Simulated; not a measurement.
**ScB2: a trial structure relaxed**

The task: take a trial cell of ScB2 to zero force and stress.

Computed with an electronic-structure code (DFT PBE, scalar-relativistic, plane waves, PAW, unless a step's input says otherwise).

**1. The system as given**

The structure is tetragonal, space group P4/mmm (No. 123). Conventional cell: a = 3.286 Å, b = 3.286 Å, c = 17.000 Å, α = 90.00°, β = 90.00°, γ = 90.00°. Sc (site symmetry 4/mmm) has 8 B at 2.56 Å as nearest neighbours. B (site symmetry 4mm) is surrounded by 1 B at 2.14 Å and 4 Sc at 2.56 Å.

Structure file:

```xyz
3
Lattice="3.2865 0.0000 0.0000 0.0000 3.2865 0.0000 0.0000 0.0000 17.0000" Properties=species:S:1:pos:R:3 pbc="T T F"
Sc    0.0000    0.0000    8.5000
B     1.6432    1.6432    9.5699
B     1.6432    1.6432    7.4301
```

Recipe of the guess: species swapped into a sheet modelled on a layer of CeSi2, with Sc on the Ce sites and B on the Si sites. The dimensions are guesses.

It is a sheet, periodic along a and b, with vacuum along c; volumes and pressures of the box carry no meaning, and space groups named for it are those of the box.

**2. The guess as it stands, on a coarse mesh**

input.yaml reads:

```yaml
crystal:
  lattice:
    - [3.28647219, 0.0, 0.0]
    - [0.0, 3.28647219, 0.0]
    - [0.0, 0.0, 17.0]
  atoms:
    - { symbol: Sc, position: [0.0, 0.0, 0.5] }
    - { symbol: B, position: [0.5, 0.5, 0.56293651] }
    - { symbol: B, position: [0.5, 0.5, 0.43706349] }
  periodic: [true, true, false]
basis:
  ecutwfc: 420
kpoints:
  mp_grid: { grid: [6, 6, 1] }
hamiltonian:
  xc: pbe
scf:
  occupations: { method: gaussian, width: 0.1 }
  lower_state_search: "off"
output:
  forces: true
  stress: true
  eigenvalues: true
```

Started as:

```
$ dft run input.yaml --threads 1 --pin off --max-ram 2048MiB --backend cpu --events-out ev --progress --plain --runs-dir out
```

Output (excerpt; [...] marks lines left out):

```text
[...]
SCF converged after 7 iterations
Free energy (F): -2443.329219 eV
[...]
E sigma→0 (E₀):  -2443.320106 eV
Entropy (-TS):   -0.018227 eV (-6.076 meV/atom)
Fermi energy:    -5.372190 eV
[...]
--- Forces (eV/Å), atoms counted from 1 ---
  atom   1  Sc    -0.00000000     0.00000000     0.00000000
  atom   2  B      0.00000000     0.00000000    -2.68238846
  atom   3  B      0.00000000     0.00000000     2.68238846
[...]
--- 2D stress c σ (N/m, compression-positive) ---
       -3.286096       0.000000       0.000000
        0.000000      -3.286096       0.000000
        0.000000       0.000000       0.000000
  P = ½ c Tr σ = -3.2861 N/m
--- Band table (eV; the first three rows and the last of 10) ---
  k-point 0: bands = ["-54.1257", "-32.9096", "-32.5959", "-32.5959", "-13.9672", "-9.9797", "-6.8753", "-4.6595", "-3.7453", "-3.7453", "-3.4739", "-3.4739", "-1.7176"]
[...]
```

Wall time 2.6 s (1 thread of Arm Neoverse V2, shared host); peak memory 0.43 GiB.

The probe gives largest force 2.68 eV/Å, gap on this mesh none (metal). A guess like this is first relaxed loosely on the coarse mesh.

**3. A loose first relaxation**

Edit input.yaml of step 2 so:

```diff
@@ -23 +23,6 @@
   eigenvalues: true
+relax:
+  adjacent_minimum: "off"
+  f_tol: 0.04
+  max_steps: 70
+  cell: { stress_2d_tol: 0.16 }
```

Started as:

```
$ dft run input.yaml --threads 1 --pin off --max-ram 2048MiB --backend cpu --events-out ev --progress --plain --runs-dir out
```

Output:

```text
Warning: crystal.periodic: the lattice vector that does not repeat stood 0.000° off the slab's normal, 17.000 Å along it as the deck builds it. The run solves the slab on a vector along the normal, 28.080 Å long, with every atom where it was (on the deck's vector they left 14.86 Å outside them, and the widest stretch free of ions among them is 1.07 Å). A fractional position that the run reports is one of the run's cell, which starts as this one, and not of the deck's: it goes into a deck with that cell's vectors. The slab on that cell runs as it stands in a deck that lists each atom with its symbol and moment, types crystal.periodic and leaves out crystal.checkpoint, crystal.saddle_side, crystal.structure_sha256, crystal.space_group, crystal.setting, crystal.reduce_to_primitive, crystal.supercell, crystal.defects and each atom's wyckoff. Where those keys changed the vectors of the plane, lay the indices of each lattice_plane and lattice_line anew on these rows. Along the normal they count this vector already. An outside_sphere can name other atoms there (type this run's as sites). In the order of the run's atom list the slab is: crystal.lattice: [[3.28647219, 0.0, 0.0], [0.0, 3.28647219, 0.0], [0.0, 0.0, 28.07968268]]; position: [0.0, 0.0, 0.3027099735017376]; position: [0.5, 0.5, 0.3408129920505213]; position: [0.5, 0.5, 0.2646069549529539];
Warning: RAYON_NUM_THREADS=1 ignored (pool sized by the plan → 1); use --threads N
crystal.periodic: the lattice vector that does not repeat stood 0.000° off the slab's normal, 17.000 Å along it as the deck builds it. The run solves the slab on a vector along the normal, 28.080 Å long, with every atom where it was (on the deck's vector they left 14.86 Å outside them, and the widest stretch free of ions among them is 1.07 Å). A fractional position that the run reports is one of the run's cell, which starts as this one, and not of the deck's: it goes into a deck with that cell's vectors. The slab on that cell runs as it stands in a deck that lists each atom with its symbol and moment, types crystal.periodic and leaves out crystal.checkpoint, crystal.saddle_side, crystal.structure_sha256, crystal.space_group, crystal.setting, crystal.reduce_to_primitive, crystal.supercell, crystal.defects and each atom's wyckoff. Where those keys changed the vectors of the plane, lay the indices of each lattice_plane and lattice_line anew on these rows. Along the normal they count this vector already. An outside_sphere can name other atoms there (type this run's as sites). In the order of the run's atom list the slab is: crystal.lattice: [[3.28647219, 0.0, 0.0], [0.0, 3.28647219, 0.0], [0.0, 0.0, 28.07968268]]; position: [0.0, 0.0, 0.3027099735017376]; position: [0.5, 0.5, 0.3408129920505213]; position: [0.5, 0.5, 0.2646069549529539];
Engine: dft, aarch64-unknown-linux-gnu
Pseudopotentials: kind: paw
Pseudopotential: Sc, paw, valence charge 11, recommended cutoff 420 eV (normal), Sc.paw
Pseudopotential: B, paw, valence charge 3, recommended cutoff 420 eV (normal), B.paw
Functional definition: PBE
  parameter kappa = 0.804
  parameter beta = 0.06672455060314922
  exchange = pbe_x(kappa = kappa, mu = beta*pi^2/3)
  correlation = pbe_c(beta = beta)
Crystal: 3 atoms, lattice volume = 303.286 Å³
Basis set: ecut = 420 eV, 6005 PW (Γ), exchange–correlation on 48×48×384 points (8 copies of the dense FFT grid, shifted against one another)
Bands: 13, of which v1, the nominal top of the filled ones, is band 9 counted from 1 (8 counted from 0)
Symmetry: 16 space group operations
Space group: P4/mmm (ITA 123), of the structure as read, at distance tolerance 6.7e-5 Å
k-points: 10 of 36
Non-local potential: Sc, projectors of the file, l = 0: 3, l = 1: 2, l = 2: 3, l = 3: 1
Non-local potential: B, projectors of the file, l = 0: 2, l = 1: 2, l = 2: 1
PAW form: soft (Blöchl's): semilocal exchange-correlation on the pseudo side does not see the compensation charge
PAW one-centre angular grid: Sc, 590 points (default); XC on 64 Gauss nodes
PAW one-centre angular grid: B, 110 points (default); XC on 64 Gauss nodes
Initial density: superposition of atomic densities (neutral atoms: chi_scale 0, normalization atom), corrected by the library's trained network
Initial wavefunctions: pseudopotential atomic-orbital guess
Functional: x = pbe(κ = 0.804, μ = 0.2195149727645171), c = pbe(β = 0.06672455060314922)
SCF iter   1: F=—  HF=-2443.330269 eV  |F-HF|=—  |Δ(HF+E_count)|=         —  Δρ=3.12e-3  dr2=3.50e-2  ethr=1.77e-3  ⟨swp⟩=7.3  Hψ=918  notcnv=0
preconditioner: auto → LDOS  [metal: Δε(μ)=0.091 eV  Ē_g=5.211 eV  σ=0.100 eV  W_gap=0.47  n_scr=14 (ndim 8)  ℏωp=6.4 eV  f_vac=0.777  D(μ)=3.65/eV (n_scr^D=12)  β→1.0]
SCF iter   2: F=—  HF=-2443.329155 eV  |F-HF|=—  |Δ(HF+E_count)|=   1.11e-3  Δρ=1.14e-3  dr2=4.04e-3  ethr=2.06e-4  ⟨swp⟩=2.6  Hψ=324  notcnv=0  defer=1
SCF iter   3: F=—  HF=-2443.329071 eV  |F-HF|=—  |Δ(HF+E_count)|=   8.37e-5  Δρ=1.98e-4  dr2=2.80e-4  ethr=2.38e-5  ⟨swp⟩=3.3  Hψ=230  notcnv=0  defer=1
SCF iter   4: F=—  HF=-2443.329179 eV  |F-HF|=—  |Δ(HF+E_count)|=   1.08e-4  Δρ=7.46e-5  dr2=2.05e-5  ethr=1.65e-6  ⟨swp⟩=3.0  Hψ=230  notcnv=0  defer=1
SCF iter   5: F=—  HF=-2443.329217 eV  |F-HF|=—  |Δ(HF+E_count)|=   3.84e-5  Δρ=1.79e-5  dr2=1.74e-6  ethr=1.21e-7  ⟨swp⟩=3.0  Hψ=228  notcnv=0  defer=1
SCF iter   6: F=—  HF=-2443.329219 eV  |F-HF|=—  |Δ(HF+E_count)|=   1.88e-6  Δρ=6.91e-6  dr2=2.22e-7  ethr=1.02e-8  ⟨swp⟩=2.7  Hψ=210  notcnv=0  defer=1
SCF iter   7: F=-2443.329219 eV  HF=-2443.329219 eV  |F-HF|=5.68e-8  |Δ(HF+E_count)|=   3.15e-7  Δρ=2.02e-6  dr2=1.83e-8  ethr=5.88e-10  ⟨swp⟩=10.2  Hψ=752  notcnv=0
SCF 1 converged in 7 iterations: F = -2443.329219 eV  dr2 = 1.83e-8
relax step   1: F+E_penalty+E_count = -2443.32921920 eV  Δ(F+E_penalty+E_count) = +0.000e0 eV  max|allowed force component| = 2.682e0 eV/Å  Δτ_max = 0.0000 Å  P = -3.286 N/m  Ω = 303.286 Å³  fix = [c, alpha, beta]  reactions: c +0.000 N/m  (7 SCF iters, dr2 threshold 1.00e-7 eV, accepted)
Crystal: 3 atoms, lattice volume = 299.723 Å³
Basis set: ecut = 420 eV, 5909 PW (Γ), exchange–correlation on 48×48×384 points (8 copies of the dense FFT grid, shifted against one another)
Initial density: handed on by an earlier stage of this run
Initial wavefunctions: those handed on with the density
SCF iter   1: F=—  HF=-2444.718439 eV  |F-HF|=—  |Δ(HF+E_count)|=         —  Δρ=9.27e-3  dr2=5.49e-1  ethr=3.10e-3  ⟨swp⟩=11.6  Hψ=1123  notcnv=0
preconditioner: auto → LDOS  [insulator: Δε(μ)=0.203 eV  Ē_g=5.938 eV  σ=0.100 eV  W_gap=0.83  n_scr=14 (ndim 8)  ℏωp=6.4 eV  f_vac=0.787  D(μ)=1.77/eV (n_scr^D=8)  ε∞_Penn≈2.2  β→1.0]
SCF iter   2: F=—  HF=-2444.545411 eV  |F-HF|=—  |Δ(HF+E_count)|=   1.73e-1  Δρ=5.93e-3  dr2=1.26e-1  ethr=3.10e-3  ⟨swp⟩=2.6  Hψ=317  notcnv=0  defer=1
SCF iter   3: F=—  HF=-2444.522320 eV  |F-HF|=—  |Δ(HF+E_count)|=   2.31e-2  Δρ=1.33e-3  dr2=1.01e-2  ethr=7.39e-4  ⟨swp⟩=2.9  Hψ=304  notcnv=0  defer=1
SCF iter   4: F=—  HF=-2444.521196 eV  |F-HF|=—  |Δ(HF+E_count)|=   1.12e-3  Δρ=4.04e-4  dr2=6.94e-4  ethr=5.93e-5  ⟨swp⟩=2.4  Hψ=230  notcnv=0  defer=1
SCF iter   5: F=—  HF=-2444.521236 eV  |F-HF|=—  |Δ(HF+E_count)|=   3.99e-5  Δρ=1.07e-4  dr2=4.07e-5  ethr=4.08e-6  ⟨swp⟩=2.9  Hψ=234  notcnv=0  defer=1
SCF iter   6: F=—  HF=-2444.521268 eV  |F-HF|=—  |Δ(HF+E_count)|=   3.17e-5  Δρ=3.29e-5  dr2=4.04e-6  ethr=2.39e-7  ⟨swp⟩=2.8  Hψ=241  notcnv=0  defer=1
SCF iter   7: F=—  HF=-2444.521267 eV  |F-HF|=—  |Δ(HF+E_count)|=   8.53e-7  Δρ=7.19e-6  dr2=3.07e-7  ethr=2.38e-8  ⟨swp⟩=3.9  Hψ=264  notcnv=0  defer=1
SCF iter   8: F=-2444.521267 eV  HF=-2444.521267 eV  |F-HF|=2.30e-8  |Δ(HF+E_count)|=   3.58e-8  Δρ=7.88e-7  dr2=2.36e-9  ethr=1.76e-9  ⟨swp⟩=9.7  Hψ=739  notcnv=0
SCF 2 converged in 8 iterations: F = -2444.521267 eV  dr2 = 2.36e-9
relax step   2: F+E_penalty+E_count = -2444.52126673 eV  Δ(F+E_penalty+E_count) = -1.192e0 eV  max|allowed force component| = 2.654e0 eV/Å  Δτ_max = 0.1930 Å  P = +1.204 N/m  Ω = 299.723 Å³  energy of the carried Pulay correction = +3.011e-4 eV  fix = [c, alpha, beta]  reactions: c +0.000 N/m  (8 SCF iters, dr2 threshold 3.00e-7 eV, accepted)
Crystal: 3 atoms, lattice volume = 300.584 Å³
Basis set: ecut = 420 eV, 5925 PW (Γ), exchange–correlation on 48×48×384 points (8 copies of the dense FFT grid, shifted against one another)
SCF iter   1: F=—  HF=-2445.145685 eV  |F-HF|=—  |Δ(HF+E_count)|=         —  Δρ=2.44e-2  dr2=2.69e0  ethr=3.10e-3  ⟨swp⟩=11.3  Hψ=972  notcnv=0
preconditioner: auto → LDOS  [insulator: Δε(μ)=0.131 eV  Ē_g=6.904 eV  σ=0.100 eV  W_gap=0.55  n_scr=14 (ndim 8)  ℏωp=6.4 eV  f_vac=0.796  D(μ)=2.59/eV (n_scr^D=10)  ε∞_Penn≈1.9  β→1.0]
SCF iter   2: F=—  HF=-2444.565593 eV  |F-HF|=—  |Δ(HF+E_count)|=   5.80e-1  Δρ=1.64e-2  dr2=1.00e0  ethr=3.10e-3  ⟨swp⟩=4.1  Hψ=418  notcnv=0  defer=2
SCF iter   3: F=—  HF=-2444.344799 eV  |F-HF|=—  |Δ(HF+E_count)|=   2.21e-1  Δρ=4.11e-3  dr2=7.08e-2  ethr=3.10e-3  ⟨swp⟩=3.6  Hψ=383  notcnv=0  defer=3
SCF iter   4: F=—  HF=-2444.341528 eV  |F-HF|=—  |Δ(HF+E_count)|=   3.27e-3  Δρ=1.46e-3  dr2=1.09e-2  ethr=4.16e-4  ⟨swp⟩=2.5  Hψ=247  notcnv=0  defer=2
SCF iter   5: F=—  HF=-2444.339359 eV  |F-HF|=—  |Δ(HF+E_count)|=   2.17e-3  Δρ=2.21e-4  dr2=5.37e-4  ethr=6.40e-5  ⟨swp⟩=3.0  Hψ=209  notcnv=0  defer=2
SCF iter   6: F=—  HF=-2444.339419 eV  |F-HF|=—  |Δ(HF+E_count)|=   6.05e-5  Δρ=9.07e-5  dr2=5.71e-5  ethr=3.16e-6  ⟨swp⟩=3.4  Hψ=240  notcnv=0  defer=2
SCF iter   7: F=—  HF=-2444.339459 eV  |F-HF|=—  |Δ(HF+E_count)|=   3.96e-5  Δρ=3.06e-5  dr2=6.03e-6  ethr=3.36e-7  ⟨swp⟩=3.1  Hψ=250  notcnv=0  defer=2
iter 8 did not close the SCF: its close was put off until two iterations running show no level that it waits for move by more than its bar (scf_convergence_deferred on its scf_iter line)
SCF iter   8: F=-2444.339458 eV  HF=-2444.339458 eV  |F-HF|=2.90e-7  |Δ(HF+E_count)|=   8.65e-7  Δρ=1.06e-5  dr2=2.24e-7  ethr=1.76e-9  ⟨swp⟩=9.3  Hψ=935  notcnv=0
iter 9 did not close the SCF: its close was put off until two iterations running show no level that it waits for move by more than its bar (scf_convergence_deferred on its scf_iter line)
SCF iter   9: F=-2444.339458 eV  HF=-2444.339458 eV  |F-HF|=2.07e-8  |Δ(HF+E_count)|=   3.19e-7  Δρ=4.12e-6  dr2=4.90e-8  ethr=1.32e-9  ⟨swp⟩=3.6  Hψ=499  notcnv=0
SCF iter  10: F=-2444.339458 eV  HF=-2444.339458 eV  |F-HF|=5.88e-10  |Δ(HF+E_count)|=   5.27e-9  Δρ=1.67e-6  dr2=4.85e-9  ethr=2.88e-10  ⟨swp⟩=3.8  Hψ=564  notcnv=0
SCF 3 converged in 10 iterations: F = -2444.339458 eV  dr2 = 4.85e-9
relax step   3: F+E_penalty+E_count = -2444.33945838 eV  Δ(F+E_penalty+E_count) = +1.818e-1 eV  max|allowed force component| = 6.724e0 eV/Å  Δτ_max = 0.1969 Å  P = +3.634 N/m  Ω = 300.584 Å³  energy of the carried Pulay correction = +2.281e-4 eV  fix = [c, alpha, beta]  (10 SCF iters, dr2 threshold 3.00e-7 eV, rejected (line search))
[... 14 lines left out ...]
relax step   4: F+E_penalty+E_count = -2444.82556077 eV  Δ(F+E_penalty+E_count) = -3.043e-1 eV  max|allowed force component| = 8.333e-1 eV/Å  Δτ_max = 0.0822 Å  P = +2.020 N/m  Ω = 302.097 Å³  energy of the carried Pulay correction = +1.001e-4 eV  fix = [c, alpha, beta]  reactions: c +0.000 N/m  (10 SCF iters, accepted)
[... 16 lines left out ...]
relax step   5: F+E_penalty+E_count = -2444.87323375 eV  Δ(F+E_penalty+E_count) = -4.767e-2 eV  max|allowed force component| = 2.914e-1 eV/Å  Δτ_max = 0.0220 Å  P = +1.602 N/m  Ω = 307.577 Å³  energy of the carried Pulay correction = -3.580e-4 eV  fix = [c, alpha, beta]  reactions: c +0.000 N/m  (9 SCF iters, dr2 threshold 3.00e-7 eV, accepted)
[... 15 lines left out ...]
relax step   6: F+E_penalty+E_count = -2444.88176833 eV  Δ(F+E_penalty+E_count) = -8.535e-3 eV  max|allowed force component| = 7.533e-1 eV/Å  Δτ_max = 0.0223 Å  P = -0.027 N/m  Ω = 316.939 Å³  energy of the carried Pulay correction = -1.122e-3 eV  fix = [c, alpha, beta]  reactions: c +0.000 N/m  (8 SCF iters, dr2 threshold 3.00e-7 eV, accepted)
[... 11 lines left out ...]
relax step   7: F+E_penalty+E_count = -2444.89101644 eV  Δ(F+E_penalty+E_count) = -9.248e-3 eV  max|allowed force component| = 1.268e-1 eV/Å  Δτ_max = 0.0163 Å  P = +0.308 N/m  Ω = 314.876 Å³  energy of the carried Pulay correction = -9.556e-4 eV  fix = [c, alpha, beta]  reactions: c +0.000 N/m  (6 SCF iters, dr2 threshold 3.00e-7 eV, accepted)
[... 9 lines left out ...]
relax step   8: F+E_penalty+E_count = -2444.89180596 eV  Δ(F+E_penalty+E_count) = -7.895e-4 eV  max|allowed force component| = 2.127e-3 eV/Å  Δτ_max = 0.0026 Å  P = +0.091 N/m  Ω = 316.103 Å³  energy of the carried Pulay correction = -1.055e-3 eV  fix = [c, alpha, beta]  reactions: c +0.000 N/m  (5 SCF iters, dr2 threshold 3.00e-7 eV, accepted)
Initial wavefunctions: pseudopotential atomic-orbital guess (no wavefunctions were taken with the density)
iter 1 solved again at ethr=3.16e-7 eV; its pass at ethr=3.10e-3 eV (dr2=5.37e-5 eV) is discarded
SCF iter   1: F=—  HF=-2444.893235 eV  |F-HF|=—  |Δ(HF+E_count)|=         —  Δρ=3.32e-5  dr2=4.83e-7  ethr=3.16e-7  ⟨swp⟩=5.0  Hψ=1461  notcnv=0
preconditioner: auto → LDOS  [metal: Δε(μ)=0.029 eV  Ē_g=5.734 eV  σ=0.100 eV  W_gap=0.16  n_scr=14 (ndim 8)  ℏωp=6.3 eV  f_vac=0.789  D(μ)=3.67/eV (n_scr^D=12)  β→1.0]
SCF iter   2: F=—  HF=-2444.893262 eV  |F-HF|=—  |Δ(HF+E_count)|=   2.65e-5  Δρ=3.93e-6  dr2=5.38e-8  ethr=2.84e-9  ⟨swp⟩=3.4  Hψ=277  notcnv=0
SCF iter   3: F=—  HF=-2444.893262 eV  |F-HF|=—  |Δ(HF+E_count)|=   4.01e-8  Δρ=1.36e-6  dr2=5.91e-9  ethr=3.16e-10  ⟨swp⟩=3.4  Hψ=259  notcnv=0
SCF iter   4: F=—  HF=-2444.893262 eV  |F-HF|=—  |Δ(HF+E_count)|=   1.44e-8  Δρ=3.31e-7  dr2=7.38e-10  ethr=3.48e-11  ⟨swp⟩=3.2  Hψ=250  notcnv=0
SCF iter   5: F=-2444.893262 eV  HF=-2444.893262 eV  |F-HF|=3.39e-9  |Δ(HF+E_count)|=   7.77e-9  Δρ=1.91e-7  dr2=1.68e-10  ethr=1.23e-12  ⟨swp⟩=10.3  Hψ=714  notcnv=0
SCF 9 converged in 5 iterations: F = -2444.893262 eV  dr2 = 1.68e-10
relax step   9: F+E_penalty+E_count = -2444.89326180 eV  Δ(F+E_penalty+E_count) = -1.456e-3 eV  max|allowed force component| = 2.334e-3 eV/Å  Δτ_max = 0.0000 Å  P = +0.113 N/m  Ω = 316.103 Å³  fix = [c, alpha, beta]  reactions: c +0.000 N/m  stress off target by 1.13e-1 N/m on what of the cell is left free  SCF on the basis re-selected at this cell (its energy is not comparable with the rows above)  (5 SCF iters)
basis re-selected at this cell: Δ(F+E_penalty+E_count) = -1.456e-3 eV, ΔP = +0.022 N/m vs the last step (what re-selecting the basis moved, of the pressure what is left beyond the Pulay correction that the steps carried, after the strain that the cell walked since its last selection, with what the two solves' SCF thresholds leave and, on support functions, any second-order correction that the steps lacked; it is no measure of the basis error at this ecutwfc). This SCF's stress stands 1.13e-1 N/m from its target on what of the cell is left free (relax.cell.stress_2d_tol is 1.60e-1 N/m) and its largest allowed force component is 2.33e-3 eV/Å (relax.f_tol is 4.00e-2 eV/Å): within both
SCF converged after 5 iterations
Free energy (F): -2444.893262 eV
Harris-Foulkes:  -2444.893262 eV  (|F-HF|=3.39e-9)
Internal energy: -2444.874902 eV  (E = F + TS)
E sigma→0 (E₀):  -2444.884082 eV
Entropy (-TS):   -0.018360 eV (-6.120 meV/atom)
Fermi energy:    -5.228105 eV
--- Per-component energies (eV) ---
  E_band       = -384.339569
  E_kinetic    = 349.265878
  E_local      = -15363.932100  (includes V_loc(G=0)·N_el)
  E_nonlocal   = 107.983599
  E_hartree    = 7421.823699
  E_xc         = -165.106594
  E_vxc        = -200.682429  (∫ρ·V_xc dr)
  E_paw        = -1112.174228  (= ΣΔE_a)
  E_vpaw       = -120.622599  (= ΣTr[D̂ρ^β])
  E_aug_tail   = 0.000005  (compensation charges beyond the density's cutoff)
  E_ewald      = 6317.264840
  E_smearing   = -0.018360  (= −TS)
  E_closure    = 0.000000  (closes the sum)
  Σ components = -2444.893262   (vs F -2444.893262, Δ=0.00e0)
--- Forces (eV/Å), atoms counted from 1 ---
  atom   1  Sc     0.00000000     0.00000000     0.00000000
  atom   2  B      0.00000000     0.00000000    -0.00233366
  atom   3  B      0.00000000     0.00000000     0.00233366
  max |Σ_I F_I| component: 4.34e-19 eV/Å
--- 2D stress c σ (N/m, compression-positive) ---
        0.112751       0.000000       0.000000
        0.000000       0.112751       0.000000
        0.000000       0.000000       0.000000
  P = ½ c Tr σ = 0.1128 N/m
--- Band table (eV; the first three rows and the last of 10) ---
  k-point 0: bands = ["-54.2548", "-33.1082", "-32.7081", "-32.7081", "-14.8604", "-8.7358", "-6.6370", "-4.7050", "-4.6351", "-4.6351", "-3.2554", "-3.2554", "-2.0829"]
  k-point 1: bands = ["-54.2508", "-33.1034", "-32.7592", "-32.7018", "-14.5624", "-8.6325", "-6.7366", "-6.0562", "-5.4371", "-3.4599", "-3.3327", "-3.0531", "-1.7207"]
  k-point 2: bands = ["-54.2430", "-33.0937", "-32.8597", "-32.6890", "-13.8297", "-8.4129", "-8.3500", "-6.3699", "-5.5688", "-3.7521", "-2.5485", "-2.4655", "-1.9632"]
  k-point 9: bands = ["-54.2236", "-33.0696", "-32.8713", "-32.8713", "-13.5963", "-7.3267", "-7.3267", "-6.1670", "-5.5107", "-5.5107", "-4.0192", "-2.4764", "-0.7880"]
--- Relaxed structure (8 steps of the walk, 7 accepted, 1 SCFs on fresh bases) ---
  F+E_penalty+E_count = -2444.89326180 eV   max|allowed force component| = 2.334e-3 eV/Å   (the final SCF, on the basis selected at the relaxed cell)
  cell:  # Å, volume = 316.1026 Å³
    - [3.3551963320381697, -4.239346564766535e-34, 0.0]
    - [-4.239346564766535e-34, 3.3551963320381697, 0.0]
    - [0.0, 0.0, 28.07968268]
  atoms:
    - { symbol: Sc, position: [-6.867391607469504e-36, 9.06114170430004e-38, 0.3027099735017377] }
    - { symbol: B, position: [0.5, 0.5, 0.32992319217691074] }
    - { symbol: B, position: [0.5, 0.5, 0.2754967548265644] }
```

It took 30 s on 1 thread of Arm Neoverse V2, shared host; peak memory 0.45 GiB.

Step by step:

```
step  energy from step 1 (eV/cell)  largest force component (eV/Å)  area (Å²)
   1                        0.0000                          2.6824     10.801
   2                       -1.1920                          2.6536     10.674
   3                       -1.0102                          6.7239     10.705
   4                       -1.4963                          0.8333     10.759
   5                       -1.5440                          0.2914     10.954
   6                       -1.5525                          0.7533     11.287
   7                       -1.5618                          0.1268     11.214
   8                       -1.5626                          0.0021     11.257
   9                       -1.5640                          0.0023     11.257
```

Step 1 is the start. The plane-wave basis is chosen anew at step 9, where the geometry repeats and the energy can jump. Not accepted: step 3. The program itself set the box along c to 28.1 Å, to cut off the images.

```
                                                 before            after
                                 a (Å)            3.286            3.355
                                 b (Å)            3.286            3.355
                                 γ (°)             90.0             90.0
                        area (Å²/atom)             3.60             3.75
thickness between outermost nuclei (Å)             2.14             1.53
                 shortest distance (Å)            2.140            1.528
                           layer group  p4/mmm (No. 61)  p4/mmm (No. 61)
```

[end of part 1 of 2]
